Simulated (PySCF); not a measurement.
# AsH3 (arsine) at CCSDTQ/STO-3G

Aim: the energy change on altering one bond length of AsH3 (arsine) at CCSDTQ/STO-3G, from 2 runs. The job is set up through a Python script.

The calculation is run with PySCF 2.14.0.

10 further runs of the same task are left out: 1 that didn't finish, 9 set aside as unsound or not needed.

## 1. The molecule

AsH3: 4 atoms, total charge 0, spin state singlet. SMILES: `[AsH3]`. The coordinates come from a PBE0-D4/def2-TZVP relaxation.

Bond lengths: As1–H2 1.522 Å, As1–H3 1.522 Å, As1–H4 1.522 Å. Angles: H2–As1–H3 92.0°, H2–As1–H4 92.0°, H3–As1–H4 92.0°.

## 2. The energy at CCSDTQ/STO-3G

Contents of run.py:

```python
from pyscf import gto, scf, cc

system = gto.Mole()
system.atom = '''
As  -0.215800   0.487600  -0.346000
H    0.349900   0.630300   1.059400
H   -1.068000  -0.705500   0.061100
H    0.933900  -0.412500  -0.774500
'''
system.basis = 'sto-3g'
system.verbose = 3
system.charge = 0
system.max_memory = 1860
system.spin = 0
system.build()

mf = scf.RHF(system)
mf.conv_tol = 1e-10
mf.kernel()
if not mf.converged:
    mf = mf.newton().run(mf.mo_coeff, mf.mo_occ)

mycc = cc.CCSDTQ(mf, frozen=9)
mycc.kernel()
etot = mycc.e_tot
print(f'total energy: {etot:.8f} hartree')
```

Started as:

```bash
$ OMP_NUM_THREADS=1 python run.py
```

The program printed:

```text
converged SCF energy = -2211.00798932087
_make_eris_incore_RCCSDTQ
RCCSDTQ converged
E(RCCSDTQ) = -2211.068544853744   E_corr = -0.06055553287898007
E_corr(same-spin) = -0.000108053060028972
E_corr(oppo-spin) = -0.0604474798189511
total energy: -2211.06854485 hartree
```

It took 4.5 s on 1 thread of Arm Neoverse V2, shared host; peak memory 0.11 GiB.

## 3. The distorted shape, same level

Contents of job.py:

```python
from pyscf import gto, cc

mol = gto.M(
    atom='''
As  -0.790676   0.937670  -0.131740
H   -0.224976   1.080370   1.273660
H   -1.642876  -0.255430   0.275360
H    0.933900  -0.412500  -0.774500
''',
    spin=0,
    max_memory=1860,
    verbose=4,
    basis='sto-3g',
)

mf = mol.RHF()
mf.conv_tol = 1e-10
mf.kernel()
if not mf.converged:
    mf = mf.newton().run(mf.mo_coeff, mf.mo_occ)

mycc = cc.CCSDTQ(mf, frozen=9)
mycc.kernel()
energy = mycc.e_tot
print('E(%s) = %.9f' % ('CCSDTQ', energy))
```

Started as:

```bash
$ OMP_NUM_THREADS=1 python job.py
```

The program printed:

```text
PySCF version 2.14.0

[INPUT] num. atoms = 4
[INPUT] num. electrons = 36
[INPUT] charge = 0
[INPUT] spin (= nelec alpha-beta = 2S) = 0
[INPUT] symmetry False subgroup None
[INPUT] Mole.unit = angstrom
[INPUT] Symbol           X                Y                Z      unit          X                Y                Z       unit  Magmom
[INPUT]  1 As    -0.790676000000   0.937670000000  -0.131740000000 AA   -1.494161093267   1.771939495221  -0.248952519650 Bohr   0.0
[INPUT]  2 H     -0.224976000000   1.080370000000   1.273660000000 AA   -0.425143024600   2.041603413196   2.406868575814 Bohr   0.0
[INPUT]  3 H     -1.642876000000  -0.255430000000   0.275360000000 AA   -3.104585696621  -0.482692743998   0.520354985660 Bohr   0.0
[INPUT]  4 H      0.933900000000  -0.412500000000  -0.774500000000 AA    1.764815227731  -0.779512026383  -1.463592883476 Bohr   0.0

nuclear repulsion = 31.2240704375006
number of shells = 11
number of NR pGTOs = 63
number of NR cGTOs = 21
basis = sto-3g
ecp = {}

******** <class 'pyscf.scf.hf.RHF'> ********
method = RHF
initial guess = minao
damping factor = 0
level_shift factor = 0
DIIS = <class 'pyscf.scf.diis.CDIIS'>
diis_start_cycle = 1
diis_space = 8
diis_damp = 0
SCF conv_tol = 1e-10
SCF conv_tol_grad = None
SCF max_cycles = 50
direct_scf = True
direct_scf_tol = 1e-13
Set gradient conv threshold to 1e-05
Initial guess from minao.
init E= -2207.40376312939
  HOMO = -0.437245882704569  LUMO = -0.141338467751159  gap/eV = 8.05205
cycle= 1 E= -2210.73409488988  delta_E= -3.33  |g|= 0.458  |ddm|=    2
  HOMO = -0.176921362987514  LUMO = 0.166018714132676  gap/eV = 9.33187
cycle= 2 E= -2210.84797748008  delta_E= -0.114  |g|= 0.131  |ddm|= 1.27
  HOMO = -0.249124109396754  LUMO = 0.182198812489837  gap/eV = 11.73689
cycle= 3 E= -2210.86088494781  delta_E= -0.0129  |g|= 0.0134  |ddm|= 0.346
  HOMO = -0.260015298402809  LUMO = 0.183010582377719  gap/eV = 12.05535
cycle= 4 E= -2210.86105797236  delta_E= -0.000173  |g|= 0.00328  |ddm|= 0.045
  HOMO = -0.259455233036989  LUMO = 0.182301790681261  gap/eV = 12.02082
cycle= 5 E= -2210.86107382583  delta_E= -1.59e-05  |g|= 0.000721  |ddm|= 0.0163
  HOMO = -0.259710035691365  LUMO = 0.182670846545246  gap/eV = 12.03780
cycle= 6 E= -2210.86107471188  delta_E= -8.86e-07  |g|= 0.000132  |ddm|= 0.00381
  HOMO = -0.259684006334183  LUMO = 0.182540950198157  gap/eV = 12.03355
cycle= 7 E= -2210.86107473575  delta_E= -2.39e-08  |g|= 1.28e-05  |ddm|= 0.000665
  HOMO = -0.259698873622016  LUMO = 0.182564243979325  gap/eV = 12.03459
cycle= 8 E= -2210.86107473587  delta_E= -1.22e-10  |g|= 8.77e-07  |ddm|= 3.4e-05
  HOMO = -0.259697610712962  LUMO = 0.182563248387661  gap/eV = 12.03453
cycle= 9 E= -2210.86107473587  delta_E= 9.09e-13  |g|= 1.14e-07  |ddm|= 3.39e-06
  HOMO = -0.259697673500287  LUMO = 0.182563314722071  gap/eV = 12.03453
Extra cycle  E= -2210.86107473587  delta_E=    0  |g|= 3.55e-08  |ddm|= 2.57e-07
converged SCF energy = -2210.86107473587

******** <class 'pyscf.cc.rccsdtq.RCCSDTQ'> ********
RCCSDTQ nocc = 9, nmo = 12
Allocating only the i<=j<=k<=l part of the T4 amplitude in memory
frozen orbitals 9
max_cycle = 50
conv_tol = 1e-07
conv_tol_normt = 1e-06
diis with the T4 amplitude
diis_space = 6
diis_start_cycle = 0
diis_start_energy_diff = 1e+09
einsum_backend: numpy
_make_eris_incore_RCCSDTQ
blksize  4
Approximate memory usage estimate
    T4 memory                 313 KB
    R4 memory                 313 KB
    Symmetrized T4 memory    52.2 KB
    ERIs memory               162 KB
    T1-ERIs memory            162 KB
    Intermediates memory      103 KB
    Block workspace           324 KB
    T4 einsum buffer          324 KB
Init t2, MP2 energy = -2210.926168328823  E_corr(MP2) -0.065093592955
Init E_corr(RCCSDTQ) = -0.0650935929548438
cycle =  1  E_corr(RCCSDTQ) = -0.090711851036  dE = -2.561825808142e-02  norm(d tamps) = 1.05659822e-01
cycle =  2  E_corr(RCCSDTQ) = -0.101828877357  dE = -1.111702632066e-02  norm(d tamps) = 5.05929216e-02
cycle =  3  E_corr(RCCSDTQ) = -0.111256674992  dE = -9.427797635536e-03  norm(d tamps) = 2.47511250e-02
cycle =  4  E_corr(RCCSDTQ) = -0.110871356328  dE =  3.853186642163e-04  norm(d tamps) = 4.75756815e-03
cycle =  5  E_corr(RCCSDTQ) = -0.111052186751  dE = -1.808304228665e-04  norm(d tamps) = 1.72072090e-03
cycle =  6  E_corr(RCCSDTQ) = -0.111133858620  dE = -8.167186846771e-05  norm(d tamps) = 7.16022955e-04
cycle =  7  E_corr(RCCSDTQ) = -0.111082896570  dE =  5.096205006061e-05  norm(d tamps) = 3.23952589e-04
cycle =  8  E_corr(RCCSDTQ) = -0.111087618913  dE = -4.722343804442e-06  norm(d tamps) = 1.37921899e-04
cycle =  9  E_corr(RCCSDTQ) = -0.111082664115  dE =  4.954798787968e-06  norm(d tamps) = 6.57162769e-05
cycle = 10  E_corr(RCCSDTQ) = -0.111083428123  dE = -7.640083432986e-07  norm(d tamps) = 2.98950922e-05
cycle = 11  E_corr(RCCSDTQ) = -0.111083737323  dE = -3.092000112059e-07  norm(d tamps) = 8.96969243e-06
cycle = 12  E_corr(RCCSDTQ) = -0.111083818609  dE = -8.128660042295e-08  norm(d tamps) = 3.18967119e-06
cycle = 13  E_corr(RCCSDTQ) = -0.111083866147  dE = -4.753707620597e-08  norm(d tamps) = 1.46825104e-06
cycle = 14  E_corr(RCCSDTQ) = -0.111083842711  dE =  2.343525386250e-08  norm(d tamps) = 7.04431167e-07
RCCSDTQ converged
E(RCCSDTQ) = -2210.972158578579   E_corr = -0.1110838427113141
E_corr(same-spin) = -9.33600962223129e-05
E_corr(oppo-spin) = -0.110990482615092
E(CCSDTQ) = -2210.972158579
```

Wall time 6.3 s (1 thread of Arm Neoverse V2, shared host); peak memory 0.13 GiB.

## 4. Summary of results

At CCSDTQ/STO-3G, 9 core orbitals frozen:

```
                                                          quantity           value
                                         first shape: total energy  -2211.06854 Eh
                 first shape: dipole moment (Hartree–Fock density)          0.84 D
                  first shape: HOMO energy (Hartree–Fock orbitals)        -7.91 eV
                  first shape: LUMO energy (Hartree–Fock orbitals)        11.10 eV
                first shape: HOMO–LUMO gap (Hartree–Fock orbitals)        19.01 eV
          first shape: correlation energy (9 core orbitals frozen)       -60.6 mEh
                                        first shape: T1 diagnostic           0.004
                                     distorted shape: total energy  -2210.97216 Eh
             distorted shape: dipole moment (Hartree–Fock density)          0.89 D
              distorted shape: HOMO energy (Hartree–Fock orbitals)        -7.07 eV
              distorted shape: LUMO energy (Hartree–Fock orbitals)         4.97 eV
            distorted shape: HOMO–LUMO gap (Hartree–Fock orbitals)        12.03 eV
      distorted shape: correlation energy (9 core orbitals frozen)      -111.1 mEh
                                    distorted shape: T1 diagnostic           0.011
energy change with the As1–H4 bond stretched from 1.522 to 2.283 Å        2.623 eV
```

What this shows: With the As1–H4 bond stretched from 1.522 to 2.283 Å the energy rises by 2.62 eV (60 kcal/mol). The first shape isn't relaxed at this level, so the change isn't measured from a minimum. The minimal basis adds a large error of its own.
